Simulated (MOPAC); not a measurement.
# CH4BNO2 (SMILES NB1OCO1) at MNDO, part 2 of 2

MOPAC 23.2.5. The steps go on from the part before.

## Step 3: The doublet cation: a single-point energy at MNDO

run.mop

```
MNDO DOUBLET CHARGE=1 DISP 1SCF AUX(PRECISION=9) THREADS=1


N     -0.042937 +1     1.213715 +1    -1.345975 +1
B      0.000879 +1     0.288501 +1    -0.322063 +1
O      0.426310 +1    -1.058392 +1    -0.255697 +1
C      0.051749 +1    -1.030611 +1     1.130619 +1
O     -0.374070 +1     0.338145 +1     1.040460 +1
H     -0.367122 +1     2.142033 +1    -1.208235 +1
H      0.282810 +1     1.007799 +1    -2.261031 +1
H     -0.771046 +1    -1.741207 +1     1.388139 +1
H      0.907852 +1    -1.189696 +1     1.830670 +1
```

The run is started by

```console
$ mopac run.mop
```

run.out:

```text
MOPAC v23.2.5
MNDO CALCULATION RESULTS

 *  MNDO       - The MNDO Hamiltonian to be used
 *  DOUBLET    - SPIN STATE DEFINED AS A DOUBLET
 *
 *
 *
 *                 CHARGE ON SYSTEM = +1
 *
 *
 *
 *  1SCF       - DO 1 SCF AND THEN STOP
 *  THREADS=1  - MULTI-THREADING NOT USED
 *  AUX        - OUTPUT AUXILIARY INFORMATION
 *  DISP       - PRINT DISPERSION AND HYDROGEN BOND ENERGIES
MNDO DOUBLET CHARGE=1 DISP 1SCF AUX(PRECISION=9) THREADS=1

   ATOM   CHEMICAL          X               Y               Z
  NUMBER   SYMBOL      (ANGSTROMS)     (ANGSTROMS)     (ANGSTROMS)

     1       N         -0.04293700  *   1.21371500  *  -1.34597500  *
     2       B          0.00087900  *   0.28850100  *  -0.32206300  *
     3       O          0.42631000  *  -1.05839200  *  -0.25569700  *
     4       C          0.05174900  *  -1.03061100  *   1.13061900  *
     5       O         -0.37407000  *   0.33814500  *   1.04046000  *
     6       H         -0.36712200  *   2.14203300  *  -1.20823500  *
     7       H          0.28281000  *   1.00779900  *  -2.26103100  *
     8       H         -0.77104600  *  -1.74120700  *   1.38813900  *
     9       H          0.90785200  *  -1.18969600  *   1.83067000  *

          CARTESIAN COORDINATES

    NO.       ATOM           X           Y           Z

     1         N         -0.0429      1.2137     -1.3460
     2         B          0.0009      0.2885     -0.3221
     3         O          0.4263     -1.0584     -0.2557
     4         C          0.0517     -1.0306      1.1306
     5         O         -0.3741      0.3381      1.0405
     6         H         -0.3671      2.1420     -1.2082
     7         H          0.2828      1.0078     -2.2610
     8         H         -0.7710     -1.7412      1.3881
     9         H          0.9079     -1.1897      1.8307

           Empirical Formula: C H4 N O2 B  =     9 atoms

      MOLECULAR POINT GROUP   :   C2v

 DOUBLET STATE CALCULATION

          UHF CALCULATION, NO. OF ALPHA ELECTRONS =   14
                           NO. OF BETA  ELECTRONS =   13

 -------------------------------------------------------------------------------
 MNDO DOUBLET CHARGE=1 DISP 1SCF AUX(PRECISION=9) THREADS=1

     1SCF WAS SPECIFIED, SO BFGS WAS NOT USED
     SCF FIELD WAS ACHIEVED

                              MNDO CALCULATION

          FINAL HEAT OF FORMATION =        107.48841 KCAL/MOL =     449.73150 KJ/MOL

          TOTAL ENERGY            =     -25331.59095 KCAL/MOL = ELECTRONIC ENERGY + CORE-CORE REPULSION
          ENERGY OF ATOMS         =      25439.07936 KCAL/MOL
                              SUM =        107.48841 KCAL/MOL
          DISPERSION ENERGY       =          0.00000 KCAL/MOL
                              SUM =        107.48841 KCAL/MOL = FINAL HEAT OF FORMATION

          TOTAL ENERGY            =      -1098.48175 EV
          ELECTRONIC ENERGY       =      -3224.58276 EV
          CORE-CORE REPULSION     =       2126.10101 EV
          COSMO AREA              =        100.51 SQUARE ANGSTROMS
          COSMO VOLUME            =         82.87 CUBIC ANGSTROMS

          IONIZATION POTENTIAL    =         17.570786 EV
          ALPHA SOMO LUMO (EV)    =        -17.596 -5.569
          BETA  SOMO LUMO (EV)    =        -17.571 -9.794
          NO. OF ALPHA ELECTRONS  =         14
          NO. OF BETA  ELECTRONS  =         13
          MOLECULAR WEIGHT        =         72.8581         POINT GROUP:  C2v

          MOLECULAR DIMENSIONS (Angstroms)

            Atom       Atom       Distance
            H     8    H     7     4.68872
            H     6    O     3     2.41428
            H     9    H     7     1.75087

          SCF CALCULATIONS        =          1

          WALL-CLOCK TIME         =      0.027 SECONDS
          COMPUTATION TIME        =      0.027 SECONDS

   ATOM   CHEMICAL          X               Y               Z
  NUMBER   SYMBOL      (ANGSTROMS)     (ANGSTROMS)     (ANGSTROMS)

     1       N         -0.04293700  *   1.21371500  *  -1.34597500  *
     2       B          0.00087900  *   0.28850100  *  -0.32206300  *
     3       O          0.42631000  *  -1.05839200  *  -0.25569700  *
     4       C          0.05174900  *  -1.03061100  *   1.13061900  *
     5       O         -0.37407000  *   0.33814500  *   1.04046000  *
     6       H         -0.36712200  *   2.14203300  *  -1.20823500  *
     7       H          0.28281000  *   1.00779900  *  -2.26103100  *
     8       H         -0.77104600  *  -1.74120700  *   1.38813900  *
     9       H          0.90785200  *  -1.18969600  *   1.83067000  *

                             CARTESIAN COORDINATES

   1    N       -0.042937000     1.213715000    -1.345975000
   2    B        0.000879000     0.288501000    -0.322063000
   3    O        0.426310000    -1.058392000    -0.255697000
   4    C        0.051749000    -1.030611000     1.130619000
   5    O       -0.374070000     0.338145000     1.040460000
   6    H       -0.367122000     2.142033000    -1.208235000
   7    H        0.282810000     1.007799000    -2.261031000
   8    H       -0.771046000    -1.741207000     1.388139000
   9    H        0.907852000    -1.189696000     1.830670000

           Empirical Formula: C H4 N O2 B  =     9 atoms

      MOLECULAR POINT GROUP   :   C2v

          ALPHA EIGENVALUES
 -52.66206 -44.09790 -43.67373 -31.71699 -27.33018 -26.76268 -23.86494 -23.55246
 -23.31751 -21.25013 -21.06346 -18.74675 -18.64205 -17.59552  -5.56900  -3.94360
  -2.88447  -2.80689  -1.76320  -1.46244  -1.37385  -0.76368   0.81362   1.03003

           BETA EIGENVALUES
 -52.38603 -43.65128 -41.71874 -31.59160 -27.00867 -26.42567 -23.69087 -23.43286
 -22.53273 -21.12013 -18.63614 -17.63819 -17.57079  -9.79431  -4.98097  -3.30167
  -2.71852  -2.57998  -1.56500  -1.38321  -1.28680  -0.69590   0.88882   1.20215

              NET ATOMIC CHARGES AND DIPOLE CONTRIBUTIONS

  ATOM NO.   TYPE          CHARGE      No. of ELECS.   s-Pop       p-Pop
    1          N           0.175972        4.8240     1.44072     3.38331
    2          B           0.107715        2.8923     1.07282     1.81946
    3          O          -0.158767        6.1588     1.83780     4.32097
    4          C           0.263508        3.7365     1.25299     2.48350
    5          O          -0.158770        6.1588     1.83780     4.32097
    6          H           0.259246        0.7408     0.74075
    7          H           0.259252        0.7407     0.74075
    8          H           0.126119        0.8739     0.87388
    9          H           0.125724        0.8743     0.87428
 DIPOLE           X         Y         Z       TOTAL
 POINT-CHG.    -0.095     2.804    -3.079     4.166
 HYBRID        -0.009     0.488    -0.532     0.722
 SUM           -0.104     3.292    -3.611     4.888

          ATOMIC ORBITAL ELECTRON POPULATIONS

     Atom    s        px        py        pz
    1  N   1.44072   1.09549   1.14365   1.14417
    2  B   1.07282   0.53962   0.63632   0.64352
    3  O   1.83780   1.66511   1.35823   1.29763
    4  C   1.25299   0.94879   0.76429   0.77042
    5  O   1.83780   1.66426   1.32944   1.32726
    6  H   0.74075
    7  H   0.74075
    8  H   0.87388
    9  H   0.87428

                    (SZ)    =    0.500000
                    (S**2)  =    0.772120

          ATOMIC ORBITAL SPIN POPULATIONS

    Atom   Total    s     px     py     pz
         Atomic
    1  N  0.9095  0.044  0.687  0.100  0.079
    2  B -0.1528 -0.017 -0.092 -0.023 -0.021
    3  O  0.1380  0.003  0.108  0.016  0.012
    4  C -0.0231 -0.004 -0.005 -0.007 -0.007
    5  O  0.1380  0.003  0.108  0.016  0.011
    6  H -0.0351 -0.035
    7  H -0.0351 -0.035
    8  H  0.0306  0.031
    9  H  0.0301  0.030

 *                    *
 * JOB ENDED NORMALLY *
 *                    *

 TOTAL JOB TIME:             0.03 SECONDS

 == MOPAC DONE ==
```

Wall time 0.06 s (1 thread of Arm Neoverse N1, shared host).

## Step 4: Outcome

What follows sums up all 2 parts.

Level: MNDO.

| quantity | value |
| --- | --- |
| run 2, MNDO: heat of formation | -130.0 kcal/mol |
| run 2, MNDO: lowest harmonic wavenumber | 57i cm⁻¹ (imaginary) |
| run 2, MNDO: highest harmonic wavenumber | 3666 cm⁻¹ |
| doublet cation: total energy | -40.36846 Eh |
| doublet cation: HOMO energy (over α and β) | -17.57 eV |
| doublet cation: LUMO energy (over α and β) | -9.79 eV |
| doublet cation: heat of formation | 107.5 kcal/mol |
| doublet cation: ⟨S²⟩ | 0.772 |
| vertical ionisation energy (to the doublet cation) | 10.300 eV |

The vertical ionisation energy comes to 10.30 eV (238 kcal/mol). 1 mode is imaginary (lowest 57i cm⁻¹): a first-order saddle point.
